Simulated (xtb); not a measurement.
# GFN1-xTB run of CH6AlNS (SMILES [CH3][Al]([NH2])[SH])

Aim: the vertical singlet–triplet gap of CH6AlNS at GFN1-xTB, from 2 runs. 

The calculation is run with xtb 6.7.1.

17 further runs of the same task are left out: 17 set aside as unsound or not needed.

## (1) The molecule

The species is CH6AlNS (10 atoms), meant as a singlet with charge 0. SMILES: `[CH3][Al]([NH2])[SH]`. The shape comes from GFN2-xTB, which is rough for such elements, and wasn't checked as a minimum. This is one conformer, not always the lowest.

Bond lengths: C1–Al2 1.983 Å, Al2–N3 1.779 Å, Al2–S4 2.208 Å, C1–H5 1.094 Å, C1–H6 1.095 Å, C1–H7 1.093 Å, N3–H8 1.011 Å, N3–H9 1.013 Å, S4–H10 1.328 Å. Some angles: C1–Al2–N3 126.4°, C1–Al2–S4 118.8°, N3–Al2–S4 114.8°, Al2–C1–H5 112.0°, Al2–C1–H6 111.5°, Al2–C1–H7 111.7°, Al2–N3–H8 122.4°, Al2–N3–H9 129.9°, Al2–S4–H10 90.3°, H5–C1–H6 107.0°.

## (2) Energy and forces at GFN1-xTB

The input, coord:

```
$coord
     -2.668614541413      2.052544927524      0.320346372647  c
      0.507656026119      0.126384883215     -0.176972851571  al
      1.051424718481     -3.077362302169      0.684515494123  n
      3.745928507801      2.023367556159     -2.001087685150  s
     -4.140446630839      1.475706027982     -1.011513702728  h
     -2.373325937179      4.082998956650      0.054405215128  h
     -3.442986512762      1.774887468032      2.215496011250  h
     -0.292548501353     -4.158984844121      1.506584152858  h
      2.633881375242     -4.140200966443      0.518484156814  h
      4.979031495903     -0.159341706828     -2.110276060631  h
$end
```

The run is started by

```
$ xtb --gfn1 --json --grad -c 0 -- coord | tee xtb.out
```

What it wrote:

```text
* xtb version 6.7.1
[...]
[WARNING] Please study the warnings concerning your input carefully
-1- prog_main_parseArguments: The use of '--gfn1' is discouraged, please use '--gfn 1' next time
########################################################################
[...]
          :  # basis functions                  40          :
[...]
          :  # electrons                        24          :
[...]
          :  Hamiltonian                  GFN1-xTB          :
[...]
          :  net charge                          0          :
          :  unpaired electrons                  0          :
[...]
   *** convergence criteria satisfied after 9 iterations ***
[...]
         ::                     SUMMARY                     ::
         :::::::::::::::::::::::::::::::::::::::::::::::::::::
         :: total energy             -13.592612079781 Eh    ::
         :: gradient norm              0.030744985931 Eh/a0 ::
         :: HOMO-LUMO gap              4.560590178858 eV    ::
         ::.................................................::
         :: SCC energy               -13.709758880002 Eh    ::
         :: -> electrostatic           0.032458947711 Eh    ::
         :: repulsion energy           0.120215010589 Eh    ::
         :: dispersion energy         -0.003068210368 Eh    ::
         :: halogen bond corr.         0.000000000000 Eh    ::
         :: add. restraining           0.000000000000 Eh    ::
         :: total charge               0.000000000000 e     ::
         :::::::::::::::::::::::::::::::::::::::::::::::::::::
[...]
        12        2.0000           -0.3866918             -10.5224 (HOMO)
        13                         -0.2190932              -5.9618 (LUMO)
[...]
     #   Z sym  total        # sym  WBO       # sym  WBO       # sym  WBO
 ---------------------------------------------------------------------------
     1   6      3.942 --     6      0.942     7      0.942     5      0.939
                             2      0.914     4      0.114
     2  13      3.472 --     4      1.200     3      1.095     1      0.914
     3   7      3.054 --     2      1.095     8      0.911     9      0.909
     4  16      2.311 --     2      1.200    10      0.921     1      0.114
     5   1      0.998 --     1      0.939
     6   1      0.998 --     1      0.942
     7   1      0.998 --     1      0.942
     8   1      0.959 --     3      0.911
     9   1      0.959 --     3      0.909
    10   1      0.982 --     4      0.921
 ---------------------------------------------------------------------------
[...]
          | TOTAL ENERGY              -13.592612079781 Eh   |
          | GRADIENT NORM               0.030744985931 Eh/α |
          | HOMO-LUMO GAP               4.560590178858 eV   |
           -------------------------------------------------
[...]
```

Standard error:

```text
normal termination of xtb
```

Run time: 0.034 s. Hardware: 1 thread of Arm Neoverse N1, shared host.

## (3) The triplet, same level

The input, in.coord:

```
$coord angs
    -1.4121700     1.0861600     0.1695200  C
     0.2686400     0.0668800    -0.0936500  Al
     0.5563900    -1.6284700     0.3622300  N
     1.9822600     1.0707200    -1.0589300  S
    -2.1910300     0.7809100    -0.5352700  H
    -1.2559100     2.1606300     0.0287900  H
    -1.8219500     0.9392300     1.1723900  H
    -0.1548100    -2.2008400     0.7972500  H
     1.3937900    -2.1909000     0.2743700  H
     2.6347900    -0.0843200    -1.1167100  H
$end
```

The run is started by

```
$ xtb --grad --gfn 1 --uhf 2 -- in.coord > in.out
```

What it wrote:

```text
* xtb version 6.7.1
[...]
          :  # basis functions                  40          :
[...]
          :  # electrons                        24          :
[...]
          :  Hamiltonian                  GFN1-xTB          :
[...]
          :  net charge                          0          :
          :  unpaired electrons                  2          :
[...]
   *** convergence criteria satisfied after 18 iterations ***
[...]
         ::                     SUMMARY                     ::
         :::::::::::::::::::::::::::::::::::::::::::::::::::::
         :: total energy             -13.407565976615 Eh    ::
         :: gradient norm              0.124842725754 Eh/a0 ::
         :: HOMO-LUMO gap              2.027701369144 eV    ::
         ::.................................................::
         :: SCC energy               -13.524712776839 Eh    ::
         :: -> electrostatic           0.022203874471 Eh    ::
         :: repulsion energy           0.120215010592 Eh    ::
         :: dispersion energy         -0.003068210368 Eh    ::
         :: halogen bond corr.         0.000000000000 Eh    ::
         :: add. restraining           0.000000000000 Eh    ::
         :: total charge              -0.000000000000 e     ::
         :::::::::::::::::::::::::::::::::::::::::::::::::::::
[...]
        13        1.0000           -0.2171002              -5.9076 (HOMO)
        14                         -0.1425835              -3.8799 (LUMO)
[...]
     #   Z sym  total        # sym  WBO       # sym  WBO       # sym  WBO
 ---------------------------------------------------------------------------
     1   6      3.531 --     6      0.943     7      0.935     5      0.932
                             2      0.635
     2  13      2.700 --     4      0.994     3      0.792     1      0.635
     3   7      2.828 --     8      0.928     9      0.927     2      0.792
                             4      0.128
     4  16      2.106 --     2      0.994    10      0.933     3      0.128
     5   1      1.010 --     1      0.932
     6   1      1.001 --     1      0.943
     7   1      1.009 --     1      0.935
     8   1      0.969 --     3      0.928
     9   1      0.960 --     3      0.927
    10   1      1.003 --     4      0.933
 ---------------------------------------------------------------------------
[...]
          | TOTAL ENERGY              -13.407565976615 Eh   |
          | GRADIENT NORM               0.124842725754 Eh/α |
          | HOMO-LUMO GAP               2.027701369144 eV   |
           -------------------------------------------------
[...]
```

Standard error:

```text
normal termination of xtb
```

Wall time 0.042 s (1 thread of Arm Neoverse N1, shared host).

## (4) What came out

Level: GFN1-xTB.

| quantity | value |
| --- | --- |
| singlet: total energy | -13.59261 Eh |
| singlet: dipole moment | 2.93 D |
| singlet: HOMO energy | -10.52 eV |
| singlet: LUMO energy | -5.96 eV |
| singlet: HOMO–LUMO gap | 4.56 eV |
| singlet: dispersion energy | -8.06 kJ/mol |
| singlet: largest force on an atom | 1.229 eV/Å |
| triplet: total energy | -13.40757 Eh |
| triplet: dipole moment | 4.00 D |
| triplet: HOMO energy (partly filled) | -5.91 eV |
| triplet: LUMO energy | -3.88 eV |
| triplet: dispersion energy | -8.06 kJ/mol |
| triplet: largest force on an atom | 4.126 eV/Å |
| vertical energy of the triplet above the singlet | 5.035 eV |

What this shows: The method runs without spin polarisation, so open shells lack the exchange term that lowers high spin: such gaps come out too high and can have the wrong sign. The largest force (singlet) is 1.23 eV/Å: the shape isn't a stationary point for this species at this level. At this shape the triplet lies 5.04 eV (116 kcal/mol) above the singlet. Mulliken charges (triplet) run from -0.49 on N3 to +0.21 on Al2.
